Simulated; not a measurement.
# F2Ni: levels of theory

Program: an electronic-structure code. Level of theory: DFT unrestricted wB97X-V, scalar-relativistic (X2C), Gaussian basis x2c-TZVPPall, and further levels as typed in the inputs. These are calculated values, not measurements.

## (1) The starting structure

Bond lengths: Ni1–F2 1.733 Å, Ni1–F3 1.722 Å. Angles: F2–Ni1–F3 179.8°.

As a file:

```xyz
3

Ni    0.0022   -0.0034   -0.0058
F    -0.0040   -0.0060    1.7276
F     0.0104    0.0058   -1.7275
```

## (2) Relaxing the atoms: F2Ni

input.yaml

```yaml
relax:
  f_tol: 0.001
  max_steps: 200
crystal:
  periodic: [false, false, false]
  atoms:
    - { symbol: Ni, position_ang: [0.00221, -0.003405, -0.005777] }
    - { symbol: F, position_ang: [-0.00404, -0.006033, 1.727561] }
    - { symbol: F, position_ang: [0.010353, 0.005808, -1.727476] }
magnetization:
  spin_polarized: true
  initial_magnetization: 4
basis:
  gaussian: { orbitals: x2c-TZVPPall }
hamiltonian:
  xc: { name: wB97X-V }
```

Command:

```sh
$ dft run input.yaml --threads 4 --pin off --max-ram 8192MiB --backend cpu --events-out ev --progress --plain --runs-dir out
```

Q: Estimate wall time and peak memory on 4 threads of Arm Neoverse V1, shared host.

About 9.9 min, with a peak of 0.56 GiB.
